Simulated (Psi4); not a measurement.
# IBr (SMILES BrI): HF/def2-QZVPPD (density fitting, core potential, sweep point 7)

Aim: the vertical ionisation energy of IBr at HF/def2-QZVPPD (density fitting, core potential, sweep point 7), from 2 runs. Input form: a Python script.

The calculation is run with Psi4 1.11.

## Step 1: The structure to begin with

The species is IBr (2 atoms), meant as a singlet with charge 0. SMILES: `BrI`. The coordinates come from a GFN2-xTB relaxation.

Bond lengths: Br1–I2 2.458 Å.

## Step 2: The energy at HF/def2-QZVPPD (density fitting, core potential, sweep point 7)

Contents of job.py:

```python
import psi4

psi4.set_memory(1600000000)
psi4.set_num_threads(1)
psi4.set_output_file('psi4.out', False)

mol = psi4.geometry("""
Br     0.000000     0.000000     0.000000
I      0.000000     0.000000     2.457970
symmetry c1
""")

psi4.set_options({
    'puream': True,
    'scf_type': 'df',
})

energy_value, wavefunction = psi4.energy("scf/def2-QZVPPD", molecule=mol, return_wfn=True)
print(f'scf/def2-QZVPPD energy: {energy_value:.10f} Eh')
```

Started as:

```
python job.py
```

psi4.out:

```text
[...]
    !!!  WARNING: ECP capability is in beta. Please check occupations closely.  !!!
[...]
  Running in c1 symmetry.
[...]
  Nuclear repulsion =  188.379052362823785
[...]
  Multiplicity = 1
[...]
  Nalpha       = 30
  Nbeta        = 30
[...]
    Number of basis functions: 189
[...]
   @DF-RHF iter   1: -2868.66956732662766   -3.79192e+00   9.48714e-03 DIIS/ADIIS
[...]
   @DF-RHF iter   9: -2869.13432129591183   -1.15303e-07   4.67513e-07 DIIS
[...]
    Orbital Energies [Eh]
    ---------------------
    Doubly Occupied:
       1A   -490.054541     2A    -65.194132     3A    -58.549768
       4A    -58.548034     5A    -58.548034     6A     -9.866102
       7A     -7.778981     8A     -7.478181     9A     -7.470195
      10A     -7.470195    11A     -5.636049    12A     -5.622178
      13A     -5.622178    14A     -3.222125    15A     -3.218228
      16A     -3.218228    17A     -3.207624    18A     -3.207624
      19A     -2.332228    20A     -2.326085    21A     -2.326085
      22A     -2.310538    23A     -2.310538    24A     -1.048876
      25A     -0.877336    26A     -0.503399    27A     -0.476656
      28A     -0.476656    29A     -0.377847    30A     -0.377847
[...]
  @DF-RHF Final Energy: -2869.13432129591183
   => Energetics <=
    Nuclear Repulsion Energy =            188.3790523628237850
    One-Electron Energy =               -4475.7140748437004731
    Two-Electron Energy =                1418.2007011849646005
    Total Energy =                      -2869.1343212959118318
[...]
 Multipole Moments:
 ------------------------------------------------------------------------------------
     Multipole            Electronic (a.u.)      Nuclear  (a.u.)        Total (a.u.)
 ------------------------------------------------------------------------------------
 L = 1.  Multiply by 2.5417464519 to convert [e a0] to [Debye]
 Dipole X            :         -0.0000007            0.0000000           -0.0000007
 Dipole Y            :          0.0000399            0.0000000            0.0000399
 Dipole Z            :         56.0317882          -55.7121504            0.3196378
 Magnitude           :                                                    0.3196378
[...]
```

The script printed:

```text
scf/def2-QZVPPD energy: -2869.1343212959 Eh
```

Wall time 9 s (1 thread of Intel Xeon Platinum 8259CL at 2.50GHz (Skylake/Cascade Lake), shared host); peak memory 0.4 GiB.

## Step 3: The doublet cation

Contents of job.py:

```python
import psi4

psi4.set_memory(1600000000)
psi4.set_num_threads(1)
psi4.core.set_output_file('bri.out', False)

m = psi4.geometry("""
1 2
Br     0.000000     0.000000     0.000000
I      0.000000     0.000000     2.457970
symmetry c1
""")

psi4.set_options(dict(basis='def2-QZVPPD', reference='uhf', puream=True, scf_type='df', maxiter=150))

e_tot, wfn = psi4.energy("scf", molecule=m, return_wfn=True)
print(f'total energy {e_tot:.8f} hartree = {e_tot * 27.211386:.5f} eV')
```

Started as:

```
python job.py
```

bri.out:

```text
[...]
    !!!  WARNING: ECP capability is in beta. Please check occupations closely.  !!!
[...]
  Running in c1 symmetry.
[...]
  Nuclear repulsion =  188.379052362823785
[...]
  Multiplicity = 2
[...]
  Nalpha       = 30
  Nbeta        = 29
[...]
    Number of basis functions: 189
[...]
   @DF-UHF iter   1: -2868.40974716772962   -3.53210e+00   8.99942e-03 ADIIS/DIIS
[...]
   @DF-UHF iter  17: -2868.78905052324626   -2.55463e-08   2.69801e-07 DIIS
[...]
   @S^2 Observed:                7.693054806E-01
[...]
    Orbital Energies [Eh]
    ---------------------
    Alpha Occupied:
       1A   -490.299349     2A    -65.437872     3A    -58.793103
       4A    -58.792505     5A    -58.791247     6A    -10.109324
       7A     -8.084307     8A     -7.720280     9A     -7.714994
      10A     -7.711180    11A     -5.942101    12A     -5.932897
      13A     -5.919680    14A     -3.466047    15A     -3.462675
      16A     -3.460009    17A     -3.449259    18A     -3.449112
      19A     -2.636113    20A     -2.635260    21A     -2.620911
      22A     -2.617400    23A     -2.613850    24A     -1.303157
      25A     -1.166646    26A     -0.759652    27A     -0.750645
      28A     -0.720371    29A     -0.658868    30A     -0.630784
    Alpha Virtual:
[...]
  @DF-UHF Final Energy: -2868.78905052324626
   => Energetics <=
    Nuclear Repulsion Energy =            188.3790523628237850
    One-Electron Energy =               -4459.9875263828980678
    Two-Electron Energy =                1402.8194234968277669
    Total Energy =                      -2868.7890505232462601
  UHF NO Occupations:
  HONO-2 :   28  A 1.9967298
  HONO-1 :   29  A 1.9963575
[...]
 Multipole Moments:
 ------------------------------------------------------------------------------------
     Multipole            Electronic (a.u.)      Nuclear  (a.u.)        Total (a.u.)
 ------------------------------------------------------------------------------------
 L = 1.  Multiply by 2.5417464519 to convert [e a0] to [Debye]
 Dipole X            :         -0.0000038            0.0000000           -0.0000038
 Dipole Y            :          0.0000111            0.0000000            0.0000111
 Dipole Z            :         56.3932531          -55.7121504            0.6811028
 Magnitude           :                                                    0.6811028
[...]
```

The script printed:

```text
total energy -2868.78905052 hartree = -78063.72621 eV
```

Wall time 13 s (1 thread of Intel Xeon Platinum 8259CL at 2.50GHz (Skylake/Cascade Lake), shared host); peak memory 0.4 GiB.

## Step 4: Outcome

Level: HF/def2-QZVPPD (density fitting, core potential, sweep point 7).

| quantity | value |
| --- | --- |
| singlet IBr: total energy | -2869.13432 Eh |
| singlet IBr: dipole moment | 0.81 D |
| singlet IBr: HOMO energy | -10.28 eV |
| singlet IBr: LUMO energy | -0.30 eV |
| singlet IBr: HOMO–LUMO gap | 9.98 eV |
| doublet cation: total energy | -2868.78905 Eh |
| doublet cation: HOMO energy (highest over α and β) | -16.88 eV |
| doublet cation: LUMO energy (lowest over α and β) | -8.44 eV |
| doublet cation: ⟨S²⟩ | 0.769 |
| vertical ionisation energy (to the doublet cation) | 9.395 eV |

What this shows: Removing an electron at fixed nuclei costs 9.40 eV (907 kJ/mol). The negative HOMO energy of the first species, 10.28 eV, lies 0.89 eV above that difference.
